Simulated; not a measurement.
# LuAlP2 (ordered alloy on rocksalt lattice): testing the settings of Wannier runs, part 2 of 2

Aim: run 5 Wannier inputs for LuAlP2 (ordered alloy on rocksalt lattice) as typed, and read from each log whether it ends well.

Plane waves, PAW; the settings change from run to run, as each input shows; no spin-orbit coupling unless a run is so named. Earlier steps stand in the parts before.

## 5. Run 4

File input.yaml:

```yaml
crystal:
  lattice:
    - [3.7551134063, 0.0, 0.0]
    - [0.0, 3.7551134063, 0.0]
    - [0.0, 0.0, 5.4322892763]
  atoms:
    - { symbol: Al, position: [0.0, 0.0, 0.0] }
    - { symbol: P, position: [0.0, 0.0, 0.5] }
    - { symbol: Lu, position: [0.5, 0.5, 0.5] }
    - { symbol: P, position: [0.5, 0.5, 0.0] }
kpoints:
  mp_grid: { grid: [6, 6, 4] }
  band_path:
    path:
      - [[0.0, 0.0, 0.0], [-1.257333784501e-52, 0.5, 0.0], [0.5, 0.5, 0.0], [0.0, 0.0, 0.0], [0.0, 0.0, 0.5], [-1.257333784501e-52, 0.5, 0.5], [0.5, 0.5, 0.5], [0.0, 0.0, 0.5]]
      - [[-1.257333784501e-52, 0.5, 0.0], [-1.257333784501e-52, 0.5, 0.5]]
      - [[0.5, 0.5, 0.0], [0.5, 0.5, 0.5]]
    npoints: 10
hamiltonian:
  xc: pbe
scf:
  occupations: { method: fermi_dirac, width: 0.02 }
  n_extra_bands: 6
output:
  forces: false
  stress: false
  eigenvalues: true
  wannier:
    kmesh: [4, 4, 4]
    projections: [{ species: P, l: p, shell: 3 }]
    minimise: true
    write_hr: true
    conv_tol: 1.0e-08
    max_iter: 3000
```

Command:

```console
$ dft run input.yaml --threads 4 --pin off --max-ram 3686MiB --backend cpu --events-out ev --progress --plain --runs-dir out
```

Standard output:

```text
Warning: RAYON_NUM_THREADS=4 ignored (pool sized by the plan → 4); use --threads N
Lu: projections on atomic orbitals take those of the free atom [Kr 4d10] 4f14 5s2 5p6 5d1 6s2, of charge +0.00 (hamiltonian.pseudopotentials.projection_atoms); the dataset's partial waves leave at most 5.1e-5 of an orbital's norm unspanned inside its sphere
scf.n_extra_bands = 6 over 19 filled bands (N_el = 38.0): the run solves 25 bands
Engine: dft, aarch64-unknown-linux-gnu
Pseudopotentials: kind: paw
Pseudopotential: Al, paw, valence charge 3, recommended cutoff 420 eV (normal), Al.paw
Pseudopotential: P, paw, valence charge 5, recommended cutoff 420 eV (normal), P.paw
Pseudopotential: Lu, paw, valence charge 25, recommended cutoff 420 eV (normal), Lu.paw
Functional definition: PBE
  parameter kappa = 0.804
  parameter beta = 0.06672455060314922
  exchange = pbe_x(kappa = kappa, mu = beta*pi^2/3)
  correlation = pbe_c(beta = beta)
Crystal: 4 atoms, lattice volume = 76.600 Å³
Basis set: ecut = 420 eV, 1475 PW (Γ)
Bands: 25, of which v1, the nominal top of the filled ones, is band 19 counted from 1 (18 counted from 0)
Symmetry: 16 space group operations
Space group: P4/mmm (ITA 123), of the structure as read, at distance tolerance 4.2e-5 Å
k-points: 30 of 144
Non-local potential: Al, projectors of the file, l = 0: 2, l = 1: 2, l = 2: 1
Non-local potential: P, projectors of the file, l = 0: 2, l = 1: 2, l = 2: 2
Non-local potential: Lu, projectors of the file, l = 0: 3, l = 1: 2, l = 2: 2, l = 3: 3
PAW form: soft (Blöchl's): semilocal exchange-correlation on the pseudo side does not see the compensation charge
PAW one-centre angular grid: Al, 110 points (default); XC on 64 Gauss nodes
PAW one-centre angular grid: P, 110 points (default); XC on 64 Gauss nodes
PAW one-centre angular grid: Lu, 590 points (default); XC on 64 Gauss nodes
Initial density: superposition of atomic densities (neutral atoms: chi_scale 0, normalization atom), corrected by the library's trained network
Initial wavefunctions: pseudopotential atomic-orbital guess
Functional: x = pbe(κ = 0.804, μ = 0.2195149727645171), c = pbe(β = 0.06672455060314922)
SCF iter   1: F=—  HF=-16784.480494 eV  |F-HF|=—  |Δ(HF+E_count)|=         —  Δρ=1.84e-3  dr2=2.80e-3  ethr=1.77e-3  ⟨swp⟩=7.0  Hψ=3844  notcnv=0  defer=1
preconditioner: auto → Resta (q_TF=auto, 2.427 Å⁻¹)  ε∞=9.6  [insulator: Δε(μ)=0.063 eV  Ē_g=7.944 eV  σ=0.020 eV  W_gap=0.66  n_scr=20 (ndim 8)  ℏωp=23.2 eV  f_vac=0.000  D(μ)=0.82/eV (n_scr^D=2)  ε∞_Penn≈9.6]
SCF iter   2: F=—  HF=-16784.480249 eV  |F-HF|=—  |Δ(HF+E_count)|=   2.45e-4  Δρ=1.06e-3  dr2=7.39e-4  ethr=7.36e-6  ⟨swp⟩=2.2  Hψ=1613  notcnv=0  defer=24
SCF iter   3: F=—  HF=-16784.480554 eV  |F-HF|=—  |Δ(HF+E_count)|=   3.04e-4  Δρ=6.01e-4  dr2=2.07e-4  ethr=1.94e-6  ⟨swp⟩=2.1  Hψ=1354  notcnv=0  defer=24
SCF iter   4: F=—  HF=-16784.480298 eV  |F-HF|=—  |Δ(HF+E_count)|=   2.56e-4  Δρ=2.16e-4  dr2=2.94e-5  ethr=5.44e-7  ⟨swp⟩=2.4  Hψ=1319  notcnv=0  defer=24
SCF iter   5: F=—  HF=-16784.480305 eV  |F-HF|=—  |Δ(HF+E_count)|=   6.83e-6  Δρ=5.01e-5  dr2=1.51e-6  ethr=7.73e-8  ⟨swp⟩=2.5  Hψ=1304  notcnv=0  defer=24
SCF iter   6: F=—  HF=-16784.480302 eV  |F-HF|=—  |Δ(HF+E_count)|=   2.63e-6  Δρ=1.21e-5  dr2=8.68e-8  ethr=2.63e-10  ⟨swp⟩=7.3  Hψ=3866  notcnv=0
SCF iter   7: F=-16784.480302 eV  HF=-16784.480302 eV  |F-HF|=3.08e-8  |Δ(HF+E_count)|=   6.34e-9  Δρ=2.50e-6  dr2=4.21e-9  ethr=2.28e-10  ⟨swp⟩=3.9  Hψ=2122  notcnv=0
SCF 1 converged in 7 iterations: F = -16784.480302 eV  dr2 = 4.21e-9
NSCF: frozen V_eff on 93 k-points
NSCF: frozen V_eff on 22 k-points
WARN: eigensolver did not converge in 8 slots of this pass, the one above among them; of largest residual over every band (k=14): 1 band(s) unlocked (lowest unlocked band 24, counted from 0; max residual 3.97e-3 eV among the unlocked bands, 3.97e-3 eV over every band); of lowest unlocked band (k=8): band 23
the Wannier pass solved 22 of the 64 points of its mesh, and has the states at the others by symmetry: states obtained by the crystal's operations at points that were solved too leave a residual of 3.47e-13 eV (read by the count's bands and the next), within 6.67e-6 eV
NSCF: frozen V_eff on 22 k-points
the Wannier pass solved 22 of the 64 points of its mesh, and has the states at the others by symmetry: states obtained by the crystal's operations at points that were solved too leave a residual of 3.79e-13 eV (read by the count's bands and the next), within 6.67e-6 eV
SCF converged after 7 iterations
Free energy (F): -16784.480302 eV
Harris-Foulkes:  -16784.480302 eV  (|F-HF|=3.08e-8)
Internal energy: -16784.479018 eV  (E = F + TS)
E sigma→0 (E₀):  -16784.479660 eV
Entropy (-TS):   -0.001284 eV (-0.321 meV/atom)
Fermi energy:    10.105939 eV
--- Per-component energies (eV) ---
  E_band       = -10.939557
  E_kinetic    = 585.857277
  E_local      = -8434.685175  (includes V_loc(G=0)·N_el)
  E_nonlocal   = 652.270989
  E_hartree    = 3631.632664
  E_xc         = -383.364954
  E_vxc        = -412.127989  (∫ρ·V_xc dr)
  E_paw        = -8979.422883  (= ΣΔE_a)
  E_vpaw       = 334.482406  (= ΣTr[D̂ρ^β])
  E_aug_tail   = 0.000037  (compensation charges beyond the density's cutoff)
  E_ewald      = -3856.766972
  E_smearing   = -0.001284  (= −TS)
  E_closure    = -0.000000  (closes the sum)
  Σ components = -16784.480302   (vs F -16784.480302, Δ=0.00e0)
--- Band table (eV; the first three rows and the last of 30) ---
  k-point 0: bands = ["-45.1982", "-15.9779", "-15.8972", "-15.8972", "-1.6090", "0.5693", "5.7226", "5.9124", "5.9124", "5.9688", "5.9871", "5.9970", "5.9970", "6.0065", "8.5693", "8.5693", "9.7025", "10.1254", "10.8558", "10.8558", "10.8581", "13.0612", "13.0612", "13.3046", "14.1103"]
  k-point 1: bands = ["-45.1982", "-15.9817", "-15.8971", "-15.8971", "-1.3275", "0.2100", "5.8130", "5.9127", "5.9127", "5.9863", "6.0035", "6.0035", "6.0064", "6.1161", "8.5651", "8.5651", "8.9769", "10.2188", "10.4568", "10.4568", "10.8953", "13.3276", "13.9986", "13.9986", "14.1552"]
  k-point 2: bands = ["-45.1982", "-15.9855", "-15.8970", "-15.8970", "-0.6530", "-0.5446", "5.8532", "5.9130", "5.9130", "5.9855", "6.0062", "6.0103", "6.0103", "6.9379", "7.3061", "8.5595", "8.5595", "10.1859", "10.1859", "10.3234", "12.4740", "13.3511", "13.7637", "13.8015", "15.0758"]
  k-point 29: bands = ["-45.1914", "-16.0210", "-16.0210", "-15.9585", "0.4871", "1.3868", "5.5049", "5.7510", "5.7510", "5.9562", "5.9562", "6.0028", "6.0028", "6.0146", "6.0301", "6.2338", "7.6499", "7.9228", "7.9228", "12.3617", "13.3404", "13.3404", "13.7650", "14.2735", "16.2759"]
Wannier search: line search 1 of at most 3000: gauge-dependent spread (as the search counts it) 0.4809328 Å², largest recent change 4.3e-2 Å² and fall left 8.8e-5 Å² against conv_tol 1.0e-8 Å², 0 stops escaped
```

Run time: 3.6 s. Hardware: 4 threads of Arm Neoverse V2, shared host; peak memory 0.39 GiB.

The run ended, but the log doubts its result. The cause: the eigensolver left some bands unconverged. The analysis is set aside.

## 6. Run 5

Edit input.yaml of step 5 so:

```diff
@@ -29,3 +29,3 @@
     kmesh: [4, 4, 4]
-    projections: [{ species: P, l: p, shell: 3 }]
+    projections: [{ species: Lu, l: d, shell: 5 }, { species: P, l: p, shell: 3 }]
     minimise: true
@@ -34 +34,5 @@
     max_iter: 3000
+  write_density: true
+  write_potential: true
+  elf: true
+  volumetric_format: npy
```

Command:

```console
$ dft run input.yaml --threads 4 --pin off --max-ram 3686MiB --backend cpu --events-out ev --progress --plain --runs-dir out
```

Standard output:

```text
Warning: RAYON_NUM_THREADS=4 ignored (pool sized by the plan → 4); use --threads N
Lu: projections on atomic orbitals take those of the free atom [Kr 4d10] 4f14 5s2 5p6 5d1 6s2, of charge +0.00 (hamiltonian.pseudopotentials.projection_atoms); the dataset's partial waves leave at most 5.1e-5 of an orbital's norm unspanned inside its sphere
scf.n_extra_bands = 6 over 19 filled bands (N_el = 38.0): the run solves 25 bands
[... 10 set-up lines as earlier in the session ...]
Crystal: 4 atoms, lattice volume = 76.600 Å³
Basis set: ecut = 420 eV, 1475 PW (Γ)
Bands: 25, of which v1, the nominal top of the filled ones, is band 19 counted from 1 (18 counted from 0)
[... 2 set-up lines as earlier in the session ...]
k-points: 30 of 144
[... 10 set-up lines as earlier in the session ...]
SCF iter   1: F=—  HF=-16784.480494 eV  |F-HF|=—  |Δ(HF+E_count)|=         —  Δρ=1.84e-3  dr2=2.80e-3  ethr=1.77e-3  ⟨swp⟩=7.0  Hψ=3844  notcnv=0  defer=1
preconditioner: auto → Resta (q_TF=auto, 2.427 Å⁻¹)  ε∞=9.6  [insulator: Δε(μ)=0.063 eV  Ē_g=7.944 eV  σ=0.020 eV  W_gap=0.66  n_scr=20 (ndim 8)  ℏωp=23.2 eV  f_vac=0.000  D(μ)=0.82/eV (n_scr^D=2)  ε∞_Penn≈9.6]
SCF iter   2: F=—  HF=-16784.480249 eV  |F-HF|=—  |Δ(HF+E_count)|=   2.45e-4  Δρ=1.06e-3  dr2=7.39e-4  ethr=7.36e-6  ⟨swp⟩=2.2  Hψ=1613  notcnv=0  defer=24
SCF iter   3: F=—  HF=-16784.480554 eV  |F-HF|=—  |Δ(HF+E_count)|=   3.04e-4  Δρ=6.01e-4  dr2=2.07e-4  ethr=1.94e-6  ⟨swp⟩=2.1  Hψ=1354  notcnv=0  defer=24
SCF iter   4: F=—  HF=-16784.480298 eV  |F-HF|=—  |Δ(HF+E_count)|=   2.56e-4  Δρ=2.16e-4  dr2=2.94e-5  ethr=5.44e-7  ⟨swp⟩=2.4  Hψ=1319  notcnv=0  defer=24
SCF iter   5: F=—  HF=-16784.480305 eV  |F-HF|=—  |Δ(HF+E_count)|=   6.83e-6  Δρ=5.01e-5  dr2=1.51e-6  ethr=7.73e-8  ⟨swp⟩=2.5  Hψ=1304  notcnv=0  defer=24
SCF iter   6: F=—  HF=-16784.480302 eV  |F-HF|=—  |Δ(HF+E_count)|=   2.63e-6  Δρ=1.21e-5  dr2=8.68e-8  ethr=2.63e-10  ⟨swp⟩=7.3  Hψ=3866  notcnv=0
SCF iter   7: F=-16784.480302 eV  HF=-16784.480302 eV  |F-HF|=3.08e-8  |Δ(HF+E_count)|=   6.34e-9  Δρ=2.50e-6  dr2=4.21e-9  ethr=2.28e-10  ⟨swp⟩=3.9  Hψ=2122  notcnv=0
SCF 1 converged in 7 iterations: F = -16784.480302 eV  dr2 = 4.21e-9
NSCF: frozen V_eff on 93 k-points
NSCF: frozen V_eff on 22 k-points
WARN: eigensolver did not converge in 8 slots of this pass, the one above among them; of largest residual over every band (k=14): 1 band(s) unlocked (lowest unlocked band 24, counted from 0; max residual 3.97e-3 eV among the unlocked bands, 3.97e-3 eV over every band); of lowest unlocked band (k=8): band 23
the Wannier pass solved 22 of the 64 points of its mesh, and has the states at the others by symmetry: states obtained by the crystal's operations at points that were solved too leave a residual of 3.47e-13 eV (read by the count's bands and the next), within 6.67e-6 eV
NSCF: frozen V_eff on 22 k-points
the Wannier pass solved 22 of the 64 points of its mesh, and has the states at the others by symmetry: states obtained by the crystal's operations at points that were solved too leave a residual of 2.65e-13 eV (read by the count's bands and the next), within 6.67e-6 eV
NSCF: frozen V_eff on 22 k-points
the Wannier pass solved 22 of the 64 points of its mesh, and has the states at the others by symmetry: states obtained by the crystal's operations at points that were solved too leave a residual of 3.59e-13 eV (read by the count's bands and the next), within 6.67e-6 eV
SCF converged after 7 iterations
Free energy (F): -16784.480302 eV
Harris-Foulkes:  -16784.480302 eV  (|F-HF|=3.08e-8)
Internal energy: -16784.479018 eV  (E = F + TS)
E sigma→0 (E₀):  -16784.479660 eV
Entropy (-TS):   -0.001284 eV (-0.321 meV/atom)
Fermi energy:    10.105939 eV
--- Per-component energies (eV) ---
  E_band       = -10.939557
  E_kinetic    = 585.857277
  E_local      = -8434.685175  (includes V_loc(G=0)·N_el)
  E_nonlocal   = 652.270989
  E_hartree    = 3631.632664
  E_xc         = -383.364954
  E_vxc        = -412.127989  (∫ρ·V_xc dr)
  E_paw        = -8979.422883  (= ΣΔE_a)
  E_vpaw       = 334.482406  (= ΣTr[D̂ρ^β])
  E_aug_tail   = 0.000037  (compensation charges beyond the density's cutoff)
  E_ewald      = -3856.766972
  E_smearing   = -0.001284  (= −TS)
  E_closure    = -0.000000  (closes the sum)
  Σ components = -16784.480302   (vs F -16784.480302, Δ=0.00e0)
--- Band table (eV; the first three rows and the last of 30) ---
  k-point 0: bands = ["-45.1982", "-15.9779", "-15.8972", "-15.8972", "-1.6090", "0.5693", "5.7226", "5.9124", "5.9124", "5.9688", "5.9871", "5.9970", "5.9970", "6.0065", "8.5693", "8.5693", "9.7025", "10.1254", "10.8558", "10.8558", "10.8581", "13.0612", "13.0612", "13.3046", "14.1103"]
  k-point 1: bands = ["-45.1982", "-15.9817", "-15.8971", "-15.8971", "-1.3275", "0.2100", "5.8130", "5.9127", "5.9127", "5.9863", "6.0035", "6.0035", "6.0064", "6.1161", "8.5651", "8.5651", "8.9769", "10.2188", "10.4568", "10.4568", "10.8953", "13.3276", "13.9986", "13.9986", "14.1552"]
  k-point 2: bands = ["-45.1982", "-15.9855", "-15.8970", "-15.8970", "-0.6530", "-0.5446", "5.8532", "5.9130", "5.9130", "5.9855", "6.0062", "6.0103", "6.0103", "6.9379", "7.3061", "8.5595", "8.5595", "10.1859", "10.1859", "10.3234", "12.4740", "13.3511", "13.7637", "13.8015", "15.0758"]
  k-point 29: bands = ["-45.1914", "-16.0210", "-16.0210", "-15.9585", "0.4871", "1.3868", "5.5049", "5.7510", "5.7510", "5.9562", "5.9562", "6.0028", "6.0028", "6.0146", "6.0301", "6.2338", "7.6499", "7.9228", "7.9228", "12.3617", "13.3404", "13.3404", "13.7650", "14.2735", "16.2759"]
Wannier search: line search 1 of at most 3000: gauge-dependent spread (as the search counts it) 2.9494879 Å², largest recent change 7.7e-1 Å² and fall left 3.1e-3 Å² against conv_tol 1.0e-8 Å², 0 stops escaped
```

Wall time 5.7 s (4 threads of Arm Neoverse V2, shared host); peak memory 0.4 GiB.

The run ended, but the log doubts its result. The cause: the eigensolver left some bands unconverged. The analysis is set aside.

## 7. Summary

The summary covers parts 1 to 2.

| run | settings | ended | fault | time |
| --- | --- | --- | --- | --- |
| 1 | PBE, 8 functions, 4×4×4 | ended with warnings | the eigensolver left some bands unconverged | 3.6 s |
| 2 | PBE, 8 functions, 4×4×2 | ended with warnings | the eigensolver left some bands unconverged | 3.1 s |
| 3 | PBE, 8 functions, 6×6×4 | ended with warnings | the eigensolver left some bands unconverged | 4.9 s |
| 4 | PBE, 6 functions, 4×4×4 | ended with warnings | the eigensolver left some bands unconverged | 3.6 s |
| 5 | PBE, 11 functions, 4×4×4 | ended with warnings | the eigensolver left some bands unconverged | 5.7 s |

5 ended with warnings. No run passed without a fault or warning, so no result is quoted.
